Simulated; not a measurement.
# CaHI: one candidate structure

Aim: relax CaHI from this start, MnNbSi type (P-62m, No. 189), and see where it ends.

Computed with an electronic-structure code (DFT PBE, scalar-relativistic, plane waves, PAW, unless a step's input says otherwise).

**1. Starting point**

The structure is hexagonal, space group P-62m (No. 189). Conventional cell: a = 7.742 Å, b = 7.742 Å, c = 4.287 Å, α = 90.00°, β = 90.00°, γ = 120.00°. Ca (site symmetry m2m) has 4 I at 2.85 to 3.00 Å and 2 Ca at 3.25 Å and 6 H at 3.44 to 3.50 Å as nearest neighbours. H (site symmetry m2m) has 5 I at 3.17 to 3.18 Å and 6 Ca at 3.44 to 3.50 Å as nearest neighbours. I (site symmetry -6) is surrounded by 3 Ca at 3.00 Å. I (site symmetry -62m) is surrounded by 6 Ca at 2.85 Å.

As a file:

```
Ca H I
1.0
     7.74203    0.00000    0.00000
    -3.87102    6.70480    0.00000
     0.00000    0.00000    4.28732
Ca H I
3 3 3
Direct
  0.24200 0.00000 0.00000
  0.75800 0.75800 0.00000
  0.00000 0.24200 0.00000
  0.58900 0.00000 0.50000
  0.41100 0.41100 0.50000
  0.00000 0.58900 0.50000
  0.33333 0.66667 0.00000
  0.66667 0.33333 0.00000
  0.00000 0.00000 0.50000
```

**2. Probe: one point at the start**

Input file input.yaml:

```yaml
crystal:
  lattice:
    - [7.742033939, 0.0, 0.0]
    - [-3.8710169695, 6.7047980682, 0.0]
    - [0.0, 0.0, 4.2873199364]
  atoms:
    - { symbol: Ca, position: [0.242, 0.0, 0.0] }
    - { symbol: Ca, position: [0.758, 0.758, 0.0] }
    - { symbol: Ca, position: [0.0, 0.242, 0.0] }
    - { symbol: H, position: [0.589, 0.0, 0.5] }
    - { symbol: H, position: [0.411, 0.411, 0.5] }
    - { symbol: H, position: [0.0, 0.589, 0.5] }
    - { symbol: I, position: [0.3333333333, 0.6666666667, 0.0] }
    - { symbol: I, position: [0.6666666667, 0.3333333333, 0.0] }
    - { symbol: I, position: [0.0, 0.0, 0.5] }
basis:
  ecutwfc: 420
kpoints:
  mp_grid: { grid: [3, 3, 4] }
hamiltonian:
  xc: pbe
scf:
  occupations: { method: gaussian, width: 0.1 }
  lower_state_search: "off"
output:
  forces: true
  stress: true
  eigenvalues: true
```

Command:

```bash
$ dft run input.yaml --threads 1 --pin off --max-ram 2560MiB --backend cpu --events-out ev --progress --plain --runs-dir out
```

What it wrote, shortened:

```text
Warning: RAYON_NUM_THREADS=1 ignored (pool sized by the plan → 1); use --threads N
[...]
Pseudopotentials: kind: paw
Pseudopotential: Ca, paw, valence charge 10, recommended cutoff 420 eV (normal), Ca.paw
Pseudopotential: H, paw, valence charge 1, recommended cutoff 420 eV (normal), H.paw
Pseudopotential: I, paw, valence charge 17, recommended cutoff 420 eV (normal), I.paw
Functional definition: PBE
[...]
Crystal: 9 atoms, lattice volume = 222.550 Å³
Basis set: ecut = 420 eV, 4353 PW (Γ), exchange–correlation on 108×108×60 points (8 copies of the dense FFT grid, shifted against one another)
Bands: 51, of which v1, the nominal top of the filled ones, is band 42 counted from 1 (41 counted from 0)
Symmetry: 12 space group operations
[...]
Entropy (-TS):   -0.004093 eV (-0.455 meV/atom)
Fermi energy:    6.915172 eV
[...]
--- Forces (eV/Å), atoms counted from 1 ---
  atom   1  Ca     3.35196696    -0.00000000     0.00000000
  atom   2  Ca    -1.67598348    -2.90288854     0.00000000
  atom   3  Ca    -1.67598348     2.90288854     0.00000000
  atom   4  H      0.40154866    -0.00000000     0.00000000
  atom   5  H     -0.20077433    -0.34775134     0.00000000
  atom   6  H     -0.20077433     0.34775134     0.00000000
  atom   7  I      0.00000000    -0.00000000     0.00000000
  atom   8  I     -0.00000000    -0.00000000     0.00000000
[...]
--- Stress (GPa, compression-positive) ---
        5.489906      -0.000000      -0.000000
       -0.000000       5.489906      -0.000000
       -0.000000      -0.000000       6.631909
  P = ⅓ Tr σ = 5.8706 GPa (58.706 kbar)
--- Band table (eV; the first three rows and the last of 9) ---
[...]
```

Wall time 5.2 s (1 thread of Intel Xeon 6975P-C (Granite Rapids), shared host); peak memory 0.47 GiB.

Read-out: pressure 5.9 GPa, largest force 3.35 eV/Å, gap on this mesh none (metal). With stress or forces this large, a rough relaxation on a coarse mesh goes ahead of the careful one.

(Continued in part 2 of 4.)
